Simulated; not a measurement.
# FH5W: reaction (reductive elimination), part 2 of 4

How high is the barrier for the reaction (reductive elimination)? Relax the two ends, then run a nudged elastic band between them. Meant to form: F2–H3; to break: W1–F2, W1–H3. The start is a guess near the saddle point, from which both ends are pulled out.

RKS PBE0/def2-SVP.

### 4 A restrained relaxation towards end B

Springs on the bonds that form and break draw the guess towards this end; the thresholds are loose.

Input file input.yaml:

```yaml
crystal:
  periodic: [false, false, false]
  atoms:
    - { symbol: W, position_ang: [0.0, 0.0, 0.0] }
    - { symbol: F, position_ang: [0.9293, 0.0, 1.8273] }
    - { symbol: H, position_ang: [1.7303, 0.0, 0.8322] }
    - { symbol: H, position_ang: [0.0, 1.72, 0.0] }
    - { symbol: H, position_ang: [-1.72, 0.0, 0.0] }
    - { symbol: H, position_ang: [0.0, -1.72, 0.0] }
    - { symbol: H, position_ang: [0.0, 0.0, -1.72] }
basis:
  gaussian: { orbitals: def2-SVP }
hamiltonian:
  xc: pbe0
relax:
  f_tol: 0.15
  max_steps: 25
  restrain:
    - { distance: [1, 2], at: 0.92, k: 30.0 }
    - { distance: [0, 1], at: 3.05, k: 30.0 }
    - { distance: [0, 2], at: 2.92, k: 30.0 }
```

Command:

```
dft run input.yaml --threads 1 --pin off --max-ram 2048MiB --backend cpu --events-out ev --progress --plain --runs-dir out
```

The log of the run:

```text
Warning: RAYON_NUM_THREADS=1 ignored (pool sized by the plan → 1); use --threads N
The last accepted step is kept in <dir> (removed where the run ends without a failure and the disk answers)
Engine: dft, aarch64-unknown-linux-gnu
Functional definition: PBE0
  parameter a = 0.25
  parameter kappa = 0.804
  parameter beta = 0.06672455060314922
  exchange = (1 - a)*pbe_x(kappa = kappa, mu = beta*pi^2/3) + a*exact_x
  correlation = pbe_c(beta = beta)
773 factors; integrals over basis functions are off by at most 3.0e-4 eV
mean field evaluation 1: about -4607.8987 eV, gradient 2.4e1 eV
mean field evaluation 2: about -4594.5294 eV, gradient 5.5e1 eV
mean field evaluation 4: about -4609.5260 eV, gradient 6.2e0 eV
mean field evaluation 8: about -4609.6866 eV, gradient 3.1e-1 eV
mean field evaluation 16: about -4609.6880 eV, gradient 3.2e-3 eV
mean field evaluation 32: about -4609.6880 eV, gradient 5.5e-3 eV
mean field evaluation 64: about -4609.7023 eV, gradient 3.5e0 eV
mean field evaluation 96: about -4609.9480 eV, gradient 1.6e0 eV
mean field -4609.97557011 eV, -169.4134774479 hartree, gradient 1.7e-5 eV, S^2 0.000000; 12 other end points of the search recorded, 0 dependent functions left out
the calculation of the forces begins
reference -4609.97561471 eV, -169.4134790868 hartree; 14, 14 occupied and 57, 57 virtual orbitals, 773 factors
WARN: the results are in doubt because the forces break the atoms' symmetry
relax step   1: F+E_penalty+E_count = -4609.97557011 eV  Δ(F+E_penalty+E_count) = +0.000e0 eV  max|allowed force component| = 2.955e0 eV/Å  E_restraint = 31.91468571 eV  max|allowed force component, restraints' pulls added| = 4.209e1 eV/Å  Δτ_max = 0.0000 Å  (406 SCF iters, accepted)
  distance F 1 - H 2 = 1.2774 Å
  distance W 0 - F 1 = 2.0500 Å
  distance W 0 - H 2 = 1.9200 Å
these checks for a lower state are left out or cut short: starts, cluster_reference, orbital_swaps, neighbouring_geometries, increment
773 factors; integrals over basis functions are off by at most 3.9e-4 eV
mean field -4610.52698823 eV, -169.4337416899 hartree, gradient 8.9e-6 eV, S^2 0.000000; 0 other end points of the search recorded, 0 dependent functions left out
the calculation of the forces begins
reference -4610.52703235 eV, -169.4337433115 hartree; 14, 14 occupied and 57, 57 virtual orbitals, 773 factors
relax step   2: F+E_penalty+E_count = -4610.52698823 eV  Δ(F+E_penalty+E_count) = -5.514e-1 eV  max|allowed force component| = 3.900e0 eV/Å  E_restraint = 17.42089346 eV  max|allowed force component, restraints' pulls added| = 3.091e1 eV/Å  Δτ_max = 0.1900 Å  (78 SCF iters, accepted)
  distance F 1 - H 2 = 1.2372 Å
  distance W 0 - F 1 = 2.3031 Å
  distance W 0 - H 2 = 2.2108 Å
these checks for a lower state are left out or cut short: starts, cluster_reference, orbital_swaps, neighbouring_geometries, increment
773 factors; integrals over basis functions are off by at most 5.2e-4 eV
mean field -4611.32750505 eV, -169.4631601407 hartree, gradient 2.1e-5 eV, S^2 0.000000; 0 other end points of the search recorded, 0 dependent functions left out
the calculation of the forces begins
reference -4611.32754917 eV, -169.4631617618 hartree; 14, 14 occupied and 57, 57 virtual orbitals, 773 factors
relax step   3: F+E_penalty+E_count = -4611.32750505 eV  Δ(F+E_penalty+E_count) = -8.005e-1 eV  max|allowed force component| = 4.428e0 eV/Å  E_restraint = 7.15214154 eV  max|allowed force component, restraints' pulls added| = 1.763e1 eV/Å  Δτ_max = 0.1949 Å  (54 SCF iters, accepted)
  distance F 1 - H 2 = 1.1243 Å
  distance W 0 - F 1 = 2.5668 Å
  distance W 0 - H 2 = 2.4710 Å
these checks for a lower state are left out or cut short: starts, cluster_reference, orbital_swaps, neighbouring_geometries, increment
773 factors; integrals over basis functions are off by at most 8.6e-4 eV
mean field evaluation 128: about -4611.6820 eV, gradient 2.7e1 eV
mean field -4612.38049231 eV, -169.5018567085 hartree, gradient 1.9e-5 eV, S^2 0.000000; 0 other end points of the search recorded, 0 dependent functions left out
the calculation of the forces begins
reference -4612.38053510 eV, -169.5018582812 hartree; 14, 14 occupied and 57, 57 virtual orbitals, 773 factors
relax step   4: F+E_penalty+E_count = -4612.38049231 eV  Δ(F+E_penalty+E_count) = -1.053e0 eV  max|allowed force component| = 4.302e0 eV/Å  E_restraint = 0.72445163 eV  max|allowed force component, restraints' pulls added| = 5.620e0 eV/Å  Δτ_max = 0.1940 Å  (44 SCF iters, accepted)
  distance F 1 - H 2 = 0.9034 Å
  distance W 0 - F 1 = 2.8776 Å
  distance W 0 - H 2 = 2.7848 Å
these checks for a lower state are left out or cut short: starts, cluster_reference, orbital_swaps, neighbouring_geometries, increment
773 factors; integrals over basis functions are off by at most 8.4e-4 eV
mean field -4613.36483368 eV, -169.5380305867 hartree, gradient 2.0e-5 eV, S^2 0.000000; 0 other end points of the search recorded, 0 dependent functions left out
the calculation of the forces begins
reference -4613.36487394 eV, -169.5380320664 hartree; 14, 14 occupied and 57, 57 virtual orbitals, 773 factors
relax step   5: F+E_penalty+E_count = -4613.36483368 eV  Δ(F+E_penalty+E_count) = -9.843e-1 eV  max|allowed force component| = 1.593e0 eV/Å  E_restraint = 0.02698061 eV  max|allowed force component, restraints' pulls added| = 2.407e0 eV/Å  Δτ_max = 0.1942 Å  (42 SCF iters, accepted)
  distance F 1 - H 2 = 0.9613 Å
  distance W 0 - F 1 = 3.0461 Å
  distance W 0 - H 2 = 2.9290 Å
these checks for a lower state are left out or cut short: starts, cluster_reference, orbital_swaps, neighbouring_geometries, increment
773 factors; integrals over basis functions are off by at most 8.0e-4 eV
mean field -4613.53864317 eV, -169.5444179675 hartree, gradient 2.3e-5 eV, S^2 0.000000; 0 other end points of the search recorded, 0 dependent functions left out
the calculation of the forces begins
reference -4613.53868315 eV, -169.5444194369 hartree; 14, 14 occupied and 57, 57 virtual orbitals, 773 factors
relax step   6: F+E_penalty+E_count = -4613.53864317 eV  Δ(F+E_penalty+E_count) = -1.738e-1 eV  max|allowed force component| = 8.811e-1 eV/Å  E_restraint = 0.00964885 eV  max|allowed force component, restraints' pulls added| = 8.328e-1 eV/Å  Δτ_max = 0.1946 Å  (51 SCF iters, accepted)
  distance F 1 - H 2 = 0.9299 Å
  distance W 0 - F 1 = 3.0558 Å
  distance W 0 - H 2 = 2.9426 Å
these checks for a lower state are left out or cut short: starts, cluster_reference, orbital_swaps, neighbouring_geometries, increment
773 factors; integrals over basis functions are off by at most 8.1e-4 eV
mean field evaluation 160: about -4613.6598 eV, gradient 2.3e-5 eV
mean field -4613.65980575 eV, -169.5488706105 hartree, gradient 2.3e-5 eV, S^2 0.000000; 0 other end points of the search recorded, 0 dependent functions left out
the calculation of the forces begins
reference -4613.65984465 eV, -169.5488720399 hartree; 14, 14 occupied and 57, 57 virtual orbitals, 773 factors
relax step   7: F+E_penalty+E_count = -4613.65980575 eV  Δ(F+E_penalty+E_count) = -1.212e-1 eV  max|allowed force component| = 3.398e-1 eV/Å  E_restraint = 0.00326073 eV  max|allowed force component, restraints' pulls added| = 4.934e-1 eV/Å  Δτ_max = 0.1916 Å  (46 SCF iters, accepted)
  distance F 1 - H 2 = 0.9269 Å
  distance W 0 - F 1 = 3.0518 Å
  distance W 0 - H 2 = 2.9329 Å
these checks for a lower state are left out or cut short: starts, cluster_reference, orbital_swaps, neighbouring_geometries, increment
773 factors; integrals over basis functions are off by at most 8.4e-4 eV
mean field -4613.72692568 eV, -169.5513372224 hartree, gradient 4.9e-5 eV, S^2 0.000000; 0 other end points of the search recorded, 0 dependent functions left out
the calculation of the forces begins
reference -4613.72696434 eV, -169.5513386430 hartree; 14, 14 occupied and 57, 57 virtual orbitals, 773 factors
relax step   8: F+E_penalty+E_count = -4613.72692568 eV  Δ(F+E_penalty+E_count) = -6.712e-2 eV  max|allowed force component| = 3.084e-1 eV/Å  E_restraint = 0.00084606 eV  max|allowed force component, restraints' pulls added| = 3.108e-1 eV/Å  Δτ_max = 0.1953 Å  (41 SCF iters, accepted)
  distance F 1 - H 2 = 0.9275 Å
  distance W 0 - F 1 = 3.0501 Å
  distance W 0 - H 2 = 2.9200 Å
these checks for a lower state are left out or cut short: starts, cluster_reference, orbital_swaps, neighbouring_geometries, increment
773 factors; integrals over basis functions are off by at most 8.5e-4 eV
mean field -4613.81332730 eV, -169.5545124233 hartree, gradient 5.2e-5 eV, S^2 0.000000; 0 other end points of the search recorded, 0 dependent functions left out
the calculation of the forces begins
reference -4613.81336653 eV, -169.5545138648 hartree; 14, 14 occupied and 57, 57 virtual orbitals, 773 factors
relax step   9: F+E_penalty+E_count = -4613.81332730 eV  Δ(F+E_penalty+E_count) = -8.640e-2 eV  max|allowed force component| = 2.688e-1 eV/Å  E_restraint = 0.00135929 eV  max|allowed force component, restraints' pulls added| = 2.676e-1 eV/Å  Δτ_max = 0.1997 Å  (40 SCF iters, accepted)
  distance F 1 - H 2 = 0.9269 Å
  distance W 0 - F 1 = 3.0446 Å
  distance W 0 - H 2 = 2.9237 Å
these checks for a lower state are left out or cut short: starts, cluster_reference, orbital_swaps, neighbouring_geometries, increment
773 factors; integrals over basis functions are off by at most 8.7e-4 eV
mean field -4613.85612129 eV, -169.5560850734 hartree, gradient 1.5e-5 eV, S^2 0.000000; 0 other end points of the search recorded, 0 dependent functions left out
the calculation of the forces begins
reference -4613.85616106 eV, -169.5560865350 hartree; 14, 14 occupied and 57, 57 virtual orbitals, 773 factors
relax step  10: F+E_penalty+E_count = -4613.85612129 eV  Δ(F+E_penalty+E_count) = -4.279e-2 eV  max|allowed force component| = 3.615e-1 eV/Å  E_restraint = 0.00191726 eV  max|allowed force component, restraints' pulls added| = 2.939e-1 eV/Å  Δτ_max = 0.2000 Å  (47 SCF iters, accepted)
  distance F 1 - H 2 = 0.9273 Å
  distance W 0 - F 1 = 3.0430 Å
  distance W 0 - H 2 = 2.9251 Å
these checks for a lower state are left out or cut short: starts, cluster_reference, orbital_swaps, neighbouring_geometries, increment
773 factors; integrals over basis functions are off by at most 8.7e-4 eV
mean field evaluation 192: about -4613.8662 eV, gradient 1.5e-5 eV
mean field -4613.86616580 eV, -169.5564542025 hartree, gradient 1.5e-5 eV, S^2 0.000000; 0 other end points of the search recorded, 0 dependent functions left out
the calculation of the forces begins
reference -4613.86620562 eV, -169.5564556658 hartree; 14, 14 occupied and 57, 57 virtual orbitals, 773 factors
relax step  11: F+E_penalty+E_count = -4613.86616580 eV  Δ(F+E_penalty+E_count) = -1.004e-2 eV  max|allowed force component| = 3.150e-1 eV/Å  E_restraint = 0.00180212 eV  max|allowed force component, restraints' pulls added| = 7.856e-2 eV/Å  Δτ_max = 0.1092 Å  (42 SCF iters, accepted)
  distance F 1 - H 2 = 0.9248 Å
  distance W 0 - F 1 = 3.0402 Å
  distance W 0 - H 2 = 2.9194 Å
773 factors; integrals over basis functions are off by at most 8.7e-4 eV
mean field evaluation 224: about -4613.7932 eV, gradient 3.5e0 eV
mean field -4613.86616580 eV, -169.5564542025 hartree, gradient 1.5e-5 eV, S^2 0.000000; 3 other end points of the search recorded, 0 dependent functions left out
the calculation of the forces begins
reference -4613.86620562 eV, -169.5564556658 hartree; 14, 14 occupied and 57, 57 virtual orbitals, 773 factors
Total energy: -4613.86620562 eV, -169.5564556658 hartree
Atom 0 at    -0.338456     0.071436    -0.547294 Å, force     0.209559    -0.054582     0.315041 eV/Å
Atom 1 at     0.884811    -0.102725     2.230443 Å, force    -0.240746     0.027284    -0.223326 eV/Å
Atom 2 at     1.591259    -0.128580     1.634223 Å, force     0.109146    -0.000627    -0.087365 eV/Å
Atom 3 at     0.439730     1.555910    -0.273345 Å, force     0.002365    -0.039061    -0.008555 eV/Å
Atom 4 at    -1.727802    -0.037377     0.416240 Å, force    -0.045906    -0.003799     0.012421 eV/Å
Atom 5 at     0.785005    -1.194275    -0.326509 Å, force    -0.027330     0.056121    -0.003924 eV/Å
Atom 6 at    -0.694947    -0.164390    -2.194257 Å, force    -0.007088     0.014664    -0.004292 eV/Å
Dipole moment:     0.208564     0.013208    -0.107129 e Å
```

It took 46 s on 1 thread of Arm Neoverse V1, shared host; peak memory 0.12 GiB.

The steps of the relaxation:

| step | energy from step 1 (eV) | largest force component (eV/Å) |
| --- | --- | --- |
| 1 | 0.0000 | 2.9547 |
| 2 | -0.5514 | 3.8999 |
| 3 | -1.3519 | 4.4284 |
| 4 | -2.4049 | 4.3021 |
| 5 | -3.3893 | 1.5933 |
| 6 | -3.5631 | 0.8811 |
| 7 | -3.6842 | 0.3398 |
| 8 | -3.7514 | 0.3084 |
| 9 | -3.8378 | 0.2688 |
| 10 | -3.8806 | 0.3615 |
| 11 | -3.8906 | 0.3150 |

Step 1 is the start. Energies and forces in the table leave out the springs, which the log lists apart; the run stops on the force with the springs' pull added.

After: Bond lengths: F2–H3 0.925 Å, W1–H4 1.698 Å, W1–H5 1.694 Å, W1–H6 1.707 Å, W1–H7 1.702 Å. Angles: H4–W1–H5 109.9°, H4–W1–H6 109.0°, H4–W1–H7 111.9°, H5–W1–H6 114.7°, H5–W1–H7 111.7°, H6–W1–H7 99.2°.

Pairs that crossed the distance rule for bonds on the way: came closer F2–H3; moved apart W1–F2, W1–H3.

(Continued in part 3 of 4.)
